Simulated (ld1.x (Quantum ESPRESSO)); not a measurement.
# Fr: generating and testing a TM potential, part 2 of 2

Do these settings give a usable potential? It is generated, then checked for transferability, scattering, ghosts and hardness.

ld1.x (Quantum ESPRESSO) 7.5; PBE, scalar-relativistic. Earlier steps stand in the parts before.

### 3 Transferability test

File Fr.test.in:

```
 &input
   title='Fr', zed=87., rel=1, dft='PBE', iswitch=2,
   config='[Rn] 5f-2 6d0 7s0.75 7p0'
 /
 &test
   file_pseudo='Fr.UPF', nconf=8,
   configts(1)='6s2 6p6 6d0 7s0.75 7p0',
   configts(2)='6s2 6p6 6d0 7s1 7p0',
   configts(3)='6s2 6p6 6d0 7s0 7p0',
   configts(4)='6s2 6p6 6d0 7s0.5 7p0',
   configts(5)='6s2 6p5 6d0 7s1 7p0',
   configts(6)='6s2 6p6 6d1 7s0 7p0',
   configts(7)='6s1 6p6 6d0 7s1 7p0',
   configts(8)='6s2 6p6 6d0 7s0 7p1'
 /
```

Command:

```sh
$ ld1.x < Fr.test.in > Fr.test.out
```

Fr.test.out, the pseudopotential blocks, each with the warnings that came before it:

```text
     Warning: n=1, l=0 expected 0 nodes, found 1
     ---------------------- Testing the pseudopotential ----------------------

     Fr
     scalar relativistic calculation

     atomic number is 87.00   valence charge is  9.00
     dft =PBE   lsd =0 sic =0 latt =0  beta=0.20 tr2=1.0E-14
     mesh =1287 r(mesh) = 100.39294 xmin = -7.00 dx = 0.01250

     n l     nl             e AE (Ry)        e PS (Ry)    De AE-PS (Ry)
     1 0     6S   1( 2.00)       -2.17926       -2.17926       -0.00000
     2 1     6P   1( 6.00)       -0.98424       -0.98424       -0.00000
     3 2     6D   1( 0.00)       -0.07699       -0.07699       -0.00000
     2 0     7S   1( 0.75)       -0.22475       -0.19940       -0.02535  !
     3 1     7P   1( 0.00)       -0.09385       -0.09087       -0.00298

     eps = 4.7E-15  iter = 26

     Etot =  -48517.160668 Ry,  -24258.580334 Ha, -660109.599248 eV
     Etotps =   -38.659687 Ry,     -19.329844 Ha,    -525.991843 eV

     Ekin =       8.441308 Ry,       4.220654 Ha,     114.849851 eV
     Encl =     -60.897567 Ry,     -30.448783 Ha,    -828.553606 eV
     Ehrt =      30.013762 Ry,      15.006881 Ha,     408.358036 eV
     Ecxc =      -5.667734 Ry,      -2.833867 Ha,     -77.113443 eV
     (Ecc =       0.034600 Ry,       0.017300 Ha,       0.470754 eV)
     Epseu=     -10.549457 Ry,      -5.274729 Ha,    -143.532680 eV

     ---------------------- End of pseudopotential test ----------------------

     ---------------------- Testing the pseudopotential ----------------------

     Fr
     scalar relativistic calculation

     atomic number is 87.00   valence charge is  9.00
     dft =PBE   lsd =0 sic =0 latt =0  beta=0.20 tr2=1.0E-14
     mesh =1287 r(mesh) = 100.39294 xmin = -7.00 dx = 0.01250

     n l     nl             e AE (Ry)        e PS (Ry)    De AE-PS (Ry)
     1 0     6S   1( 2.00)       -2.09143       -2.09661        0.00519  !
     2 1     6P   1( 6.00)       -0.89723       -0.90208        0.00484
     3 2     6D   1( 0.00)       -0.01618       -0.01587       -0.00031
     2 0     7S   1( 1.00)       -0.15944       -0.13672       -0.02273  !
     3 1     7P   1( 0.00)       -0.04450       -0.04080       -0.00370

     eps = 6.0E-15  iter = 28

     Etot =  -48517.208602 Ry,  -24258.604301 Ha, -660110.251427 eV
     Etotps =   -38.701621 Ry,     -19.350810 Ha,    -526.562374 eV
     dEtot_ae =      -0.047934 Ry
     dEtot_ps =      -0.041933 Ry,   Delta E=      -0.006001 Ry

     Ekin =       8.456978 Ry,       4.228489 Ha,     115.063049 eV
     Encl =     -61.632247 Ry,     -30.816124 Ha,    -838.549439 eV
     Ehrt =      30.737290 Ry,      15.368645 Ha,     418.202140 eV
     Ecxc =      -5.719553 Ry,      -2.859777 Ha,     -77.818487 eV
     (Ecc =       0.034600 Ry,       0.017300 Ha,       0.470754 eV)
     Epseu=     -10.544089 Ry,      -5.272044 Ha,    -143.459637 eV

     ---------------------- End of pseudopotential test ----------------------

     ---------------------- Testing the pseudopotential ----------------------

     Fr
     scalar relativistic calculation

     atomic number is 87.00   valence charge is  9.00
     dft =PBE   lsd =0 sic =0 latt =0  beta=0.20 tr2=1.0E-14
     mesh =1287 r(mesh) = 100.39294 xmin = -7.00 dx = 0.01250

     n l     nl             e AE (Ry)        e PS (Ry)    De AE-PS (Ry)
     1 0     6S   1( 2.00)       -2.47981       -2.46200       -0.01781  !
     2 1     6P   1( 6.00)       -1.27992       -1.26410       -0.01582  !
     3 2     6D   1( 0.00)       -0.29858       -0.29905        0.00048
     2 0     7S   1( 0.00)       -0.43689       -0.40670       -0.03019  !
     3 1     7P   1( 0.00)       -0.24530       -0.26259        0.01729  !

     eps = 9.8E-15  iter = 24

     Etot =  -48516.911994 Ry,  -24258.455997 Ha, -660106.215868 eV
     Etotps =   -38.434057 Ry,     -19.217029 Ha,    -522.921991 eV
     dEtot_ae =       0.248674 Ry
     dEtot_ps =       0.225630 Ry,   Delta E=       0.023044 Ry

     Ekin =       8.360798 Ry,       4.180399 Ha,     113.754445 eV
     Encl =     -58.381216 Ry,     -29.190608 Ha,    -794.316906 eV
     Ehrt =      27.663852 Ry,      13.831926 Ha,     376.385881 eV
     Ecxc =      -5.498705 Ry,      -2.749352 Ha,     -74.813687 eV
     (Ecc =       0.034600 Ry,       0.017300 Ha,       0.470754 eV)
     Epseu=     -10.578787 Ry,      -5.289393 Ha,    -143.931725 eV

     ---------------------- End of pseudopotential test ----------------------

     ---------------------- Testing the pseudopotential ----------------------

     Fr
     scalar relativistic calculation

     atomic number is 87.00   valence charge is  9.00
     dft =PBE   lsd =0 sic =0 latt =0  beta=0.20 tr2=1.0E-14
     mesh =1287 r(mesh) = 100.39294 xmin = -7.00 dx = 0.01250

     n l     nl             e AE (Ry)        e PS (Ry)    De AE-PS (Ry)
     1 0     6S   1( 2.00)       -2.27376       -2.26822       -0.00554  !
     2 1     6P   1( 6.00)       -1.07753       -1.07250       -0.00502  !
     3 2     6D   1( 0.00)       -0.14647       -0.14556       -0.00092
     2 0     7S   1( 0.50)       -0.29443       -0.26555       -0.02888  !
     3 1     7P   1( 0.00)       -0.14746       -0.14498       -0.00247

     eps = 8.5E-15  iter = 22

     Etot =  -48517.095869 Ry,  -24258.547934 Ha, -660108.717608 eV
     Etotps =   -38.601634 Ry,     -19.300817 Ha,    -525.201985 eV
     dEtot_ae =       0.064799 Ry
     dEtot_ps =       0.058053 Ry,   Delta E=       0.006746 Ry

     Ekin =       8.420040 Ry,       4.210020 Ha,     114.560475 eV
     Encl =     -60.106432 Ry,     -30.053216 Ha,    -817.789669 eV
     Ehrt =      29.254652 Ry,      14.627326 Ha,     398.029823 eV
     Ecxc =      -5.612982 Ry,      -2.806491 Ha,     -76.368508 eV
     (Ecc =       0.034600 Ry,       0.017300 Ha,       0.470754 eV)
     Epseu=     -10.556912 Ry,      -5.278456 Ha,    -143.634106 eV

     ---------------------- End of pseudopotential test ----------------------

     ---------------------- Testing the pseudopotential ----------------------

     Fr
     scalar relativistic calculation

     atomic number is 87.00   valence charge is  9.00
     dft =PBE   lsd =0 sic =0 latt =0  beta=0.20 tr2=1.0E-14
     mesh =1287 r(mesh) = 100.39294 xmin = -7.00 dx = 0.01250

     n l     nl             e AE (Ry)        e PS (Ry)    De AE-PS (Ry)
     1 0     6S   1( 2.00)       -2.75405       -2.77047        0.01641  !
     2 1     6P   1( 5.00)       -1.51155       -1.52377        0.01222  !
     3 2     6D   1( 0.00)       -0.43214       -0.43539        0.00325
     2 0     7S   1( 1.00)       -0.54849       -0.50684       -0.04165  !
     3 1     7P   1( 0.00)       -0.33523       -0.32811       -0.00712  !

     eps = 4.7E-15  iter = 17

     Etot =  -48516.012322 Ry,  -24258.006161 Ha, -660093.975201 eV
     Etotps =   -37.496233 Ry,     -18.748117 Ha,    -510.162245 eV
     dEtot_ae =       1.148346 Ry
     dEtot_ps =       1.163454 Ry,   Delta E=      -0.015108 Ry

     Ekin =       7.956687 Ry,       3.978343 Ha,     108.256237 eV
     Encl =     -56.020472 Ry,     -28.010236 Ha,    -762.197353 eV
     Ehrt =      25.422740 Ry,      12.711370 Ha,     345.894002 eV
     Ecxc =      -5.078722 Ry,      -2.539361 Ha,     -69.099535 eV
     (Ecc =       0.034600 Ry,       0.017300 Ha,       0.470754 eV)
     Epseu=      -9.776466 Ry,      -4.888233 Ha,    -133.015596 eV

     ---------------------- End of pseudopotential test ----------------------

     ---------------------- Testing the pseudopotential ----------------------

     Fr
     scalar relativistic calculation

     atomic number is 87.00   valence charge is  9.00
     dft =PBE   lsd =0 sic =0 latt =0  beta=0.20 tr2=1.0E-14
     mesh =1287 r(mesh) = 100.39294 xmin = -7.00 dx = 0.01250

     n l     nl             e AE (Ry)        e PS (Ry)    De AE-PS (Ry)
     1 0     6S   1( 2.00)       -2.13599       -2.11923       -0.01676  !
     2 1     6P   1( 6.00)       -0.94169       -0.92593       -0.01576  !
     3 2     6D   1( 1.00)       -0.04481       -0.03473       -0.01007  !
     2 0     7S   1( 0.00)       -0.18510       -0.15311       -0.03199  !
     3 1     7P   1( 0.00)       -0.07113       -0.05846       -0.01267  !

     eps = 1.5E-15  iter = 21

     Etot =  -48517.067018 Ry,  -24258.533509 Ha, -660108.325081 eV
     Etotps =   -38.582188 Ry,     -19.291094 Ha,    -524.937410 eV
     dEtot_ae =       0.093650 Ry
     dEtot_ps =       0.077499 Ry,   Delta E=       0.016150 Ry

     Ekin =       8.600816 Ry,       4.300408 Ha,     117.020066 eV
     Encl =     -61.428157 Ry,     -30.714078 Ha,    -835.772650 eV
     Ehrt =      30.534371 Ry,      15.267185 Ha,     415.441278 eV
     Ecxc =      -5.713914 Ry,      -2.856957 Ha,     -77.741755 eV
     (Ecc =       0.034600 Ry,       0.017300 Ha,       0.470754 eV)
     Epseu=     -10.575305 Ry,      -5.287652 Ha,    -143.884348 eV

     ---------------------- End of pseudopotential test ----------------------

     Warning: convergence not achieved
     ---------------------- Testing the pseudopotential ----------------------

     Fr
     scalar relativistic calculation

     atomic number is 87.00   valence charge is  9.00
     dft =PBE   lsd =0 sic =0 latt =0  beta=0.20 tr2=1.0E-14
     mesh =1287 r(mesh) = 100.39294 xmin = -7.00 dx = 0.01250

     n l     nl             e AE (Ry)        e PS (Ry)    De AE-PS (Ry)
     1 0     6S   1( 1.00)       -2.82271       -2.84340        0.02069  !
     2 1     6P   1( 6.00)       -1.56130       -1.57693        0.01563  !
     3 2     6D   1( 0.00)       -0.44795       -0.44934        0.00139
     2 0     7S   1( 1.00)       -0.55588       -0.51191       -0.04397  !
     3 1     7P   1( 0.00)       -0.33784       -0.33026       -0.00758  !

     eps = 6.9E+01  iter =201

     Etot =  -48514.760527 Ry,  -24257.380264 Ha, -660076.943670 eV
     Etotps =   -36.239825 Ry,     -18.119912 Ha,    -493.067935 eV
     dEtot_ae =       2.400141 Ry
     dEtot_ps =       2.419863 Ry,   Delta E=      -0.019722 Ry

     Ekin =       8.625610 Ry,       4.312805 Ha,     117.357407 eV
     Encl =     -55.552551 Ry,     -27.776275 Ha,    -755.830956 eV
     Ehrt =      24.975537 Ry,      12.487769 Ha,     339.809498 eV
     Ecxc =      -5.026192 Ry,      -2.513096 Ha,     -68.384830 eV
     (Ecc =       0.034600 Ry,       0.017300 Ha,       0.470754 eV)
     Epseu=      -9.262230 Ry,      -4.631115 Ha,    -126.019054 eV

     ---------------------- End of pseudopotential test ----------------------

     ---------------------- Testing the pseudopotential ----------------------

     Fr
     scalar relativistic calculation

     atomic number is 87.00   valence charge is  9.00
     dft =PBE   lsd =0 sic =0 latt =0  beta=0.20 tr2=1.0E-14
     mesh =1287 r(mesh) = 100.39294 xmin = -7.00 dx = 0.01250

     n l     nl             e AE (Ry)        e PS (Ry)    De AE-PS (Ry)
     1 0     6S   1( 2.00)       -2.20047       -2.18703       -0.01344  !
     2 1     6P   1( 6.00)       -1.00254       -0.99072       -0.01182  !
     3 2     6D   1( 0.00)       -0.07445       -0.06522       -0.00922  !
     2 0     7S   1( 0.00)       -0.21564       -0.18218       -0.03346  !
     3 1     7P   1( 1.00)       -0.09354       -0.07936       -0.01417  !

     eps = 4.7E-15  iter = 22

     Etot =  -48517.090508 Ry,  -24258.545254 Ha, -660108.644679 eV
     Etotps =   -38.602206 Ry,     -19.301103 Ha,    -525.209768 eV
     dEtot_ae =       0.070160 Ry
     dEtot_ps =       0.057481 Ry,   Delta E=       0.012678 Ry

     Ekin =       8.485210 Ry,       4.242605 Ha,     115.447160 eV
     Encl =     -60.815747 Ry,     -30.407874 Ha,    -827.440392 eV
     Ehrt =      29.969683 Ry,      14.984842 Ha,     407.758312 eV
     Ecxc =      -5.653061 Ry,      -2.826530 Ha,     -76.913813 eV
     (Ecc =       0.034600 Ry,       0.017300 Ha,       0.470754 eV)
     Epseu=     -10.588291 Ry,      -5.294145 Ha,    -144.061035 eV

     ---------------------- End of pseudopotential test ----------------------
```

1 test gave no usable energy difference (6s1 6p6 6d0 7s1 7p0).

Energies count from the reference configuration 6s2 6p6 6d0 7s0.75 7p0; the error is all-electron less pseudo. The frozen-core shift comes from a second all-electron run, not shown, with the core orbitals held at their reference shape; it is that run's ΔE less the relaxed one.

| valence configuration | charge | ΔE all-electron (eV) | error AE − PS (meV) | frozen-core shift (meV) |
| --- | --- | --- | --- | --- |
| 6s2 6p6 6d0 7s1 7p0 | 0 | -0.652 | -82 | 0.0 |
| 6s2 6p6 6d0 7s0 7p0 | +1 | 3.383 | +314 | +0.2 |
| 6s2 6p6 6d0 7s0.5 7p0 | +0.5 | 0.882 | +92 | +0.1 |
| 6s2 6p5 6d0 7s1 7p0 | +1 | 15.624 | -206 | +17 |
| 6s2 6p6 6d1 7s0 7p0 | 0 | 1.274 | +220 | +1.5 |
| 6s2 6p6 6d0 7s0 7p1 | 0 | 0.955 | +172 | -0.2 |

### 4 Scattering by logarithmic derivatives

Taken from the files of the generation run. The phase is arctan(r·u′/u) with u = r·R, unwrapped, with energies in Ry. A pole is an energy at which the radial function vanishes at the test radius. The pseudo phase is shifted by a multiple of π to meet the all-electron one at the reference energy. Levels narrower than the energy grid can be missing from the poles. The last column is the largest difference on the grid between −1 and +1 Ry.

| channel | radius (bohr) | reference (Ry) | poles AE | poles PS | window around the reference with phases within 0.05 rad (Ry) | largest difference near zero (rad) |
| --- | --- | --- | --- | --- | --- | --- |
| s | 4.55 | -2.18 | -2.17, 0.59, 3.77 | -2.17, 0.77, 3.42 | below -0.6 | 0.529 |
| p | 4.55 | -0.98 | -0.94, 1.37, 4.82 | -0.94, 1.54, 4.84 | below -0.1 | 0.333 |
| d | 4.55 | -0.08 | 0.34, 2.71 | 0.35, 2.88 | below 1.0 | 0.016 |
| f | 4.55 | 0.10 | 0.61, 2.06, 4.85 | 0.69, 3.10 | below 0.3 | 0.159 |

Phases (rad) along the scan:

| E (Ry) | s AE | s PS | p AE | p PS |
| --- | --- | --- | --- | --- |
| -4.00 | 1.454 | 1.454 | 1.456 | 1.456 |
| -3.52 | 1.445 | 1.445 | 1.448 | 1.448 |
| -3.04 | 1.433 | 1.434 | 1.437 | 1.437 |
| -2.56 | 1.417 | 1.417 | 1.423 | 1.423 |
| -2.08 | -1.728 | -1.727 | 1.402 | 1.402 |
| -1.60 | -1.772 | -1.770 | 1.366 | 1.367 |
| -1.12 | -1.834 | -1.829 | 1.194 | 1.197 |
| -0.64 | -2.010 | -1.979 | -1.804 | -1.800 |
| -0.16 | -3.641 | -3.113 | -2.032 | -2.005 |
| 0.32 | -4.610 | -4.530 | -3.609 | -3.277 |
| 0.80 | -4.767 | -4.721 | -4.537 | -4.478 |
| 1.28 | -4.892 | -4.836 | -4.695 | -4.662 |
| 1.76 | -5.255 | -5.081 | -4.783 | -4.749 |
| 2.24 | -7.336 | -7.265 | -4.893 | -4.833 |
| 2.72 | -7.702 | -7.726 | -5.303 | -5.016 |
| 3.20 | -7.795 | -7.825 | -7.423 | -6.844 |
| 3.68 | -7.846 | -7.887 | -7.714 | -7.665 |
| 4.16 | -7.887 | -7.963 | -7.796 | -7.781 |
| 4.64 | -7.932 | -8.201 | -7.841 | -7.836 |

### 5 Plane-wave convergence, by spherical Bessel functions

This step uses the generator's waves and projectors in a separate script. Basis: spherical Bessel functions vanishing at 20 bohr, q² up to the cutoff; potential fixed at the reference.

All-electron valence levels (Ry): 6s -2.1793, 7s -0.2248, 6p -0.9842, 7p -0.0939, 6d -0.0770. The lowest levels of each channel (Ry) by cutoff; the last column sums, over occupied levels, occupation times the distance from the level at 400 Ry. A positive value at high cutoff is not a bound level.

| cutoff (Ry) | s #1 | s #2 | p #1 | p #2 | d #1 | f #1 | Σ f·Δε (mRy) |
| --- | --- | --- | --- | --- | --- | --- | --- |
| 8 | -2.1694 | -0.1994 | -0.9841 | -0.0905 | -0.0770 | 0.0429 | 21.0 |
| 10 | -2.1763 | -0.1996 | -0.9841 | -0.0905 | -0.0770 | 0.0428 | 6.7 |
| 15 | -2.1778 | -0.1996 | -0.9843 | -0.0905 | -0.0770 | 0.0427 | 3.0 |
| 18 | -2.1785 | -0.1996 | -0.9843 | -0.0905 | -0.0770 | 0.0427 | 1.5 |
| 21 | -2.1790 | -0.1996 | -0.9843 | -0.0905 | -0.0770 | 0.0427 | 0.5 |
| 25 | -2.1792 | -0.1996 | -0.9843 | -0.0905 | -0.0770 | 0.0427 | 0.1 |
| 30 | -2.1792 | -0.1996 | -0.9843 | -0.0905 | -0.0770 | 0.0427 | 0.1 |
| 400 | -2.1793 | -0.1996 | -0.9843 | -0.0905 | -0.0770 | 0.0427 | 0.0 |

The sum stays within 10 mRy from 10 Ry and within 1 mRy from 21 Ry. The sum leaves out empty levels, which can need more. Ghost test: no level below the all-electron spectrum of its channel (s, p, d, f tested).

### 6 Outcome

What follows sums up all 2 parts.

```
                                                quantity                                                value
               cutoffs for 10 and 1 mRy, occupied levels                                      10 Ry and 21 Ry
                                            bound ghosts                                           none found
                       largest miss of a reference level                                         345 meV (7s)
                            largest test error (AE − PS)  +314 meV, for 6s2 6p6 6d0 7s0 7p0 (1 test unsolved)
largest phase difference near zero energy, channels read                                            0.529 rad
```

**Reading.** Already in the reference configuration the 7s level is off by 345 meV; it has no partial wave or projector of its own. By total energies transferability is poor: the largest error is 314 meV on 3.4 eV, for 6s2 6p6 6d0 7s0 7p0. Freezing the core alone would shift it much less, so the error comes from the pseudisation. Of the tests 1 gave no usable energy difference, which is a warning in itself. It counts as soft on the atom at that tolerance, with 10 Ry needed at the looser tolerance. The slowest occupied level is 6s: taken alone it needs 18 Ry to come within 1 mRy, against 8 Ry for 6p. No bound ghost shows below the valence levels. Near zero energy the largest phase difference among the channels read is 0.53 rad, in the s channel.

The calculation behind this took 4.4 s (wall time) on one thread (processor not recorded).
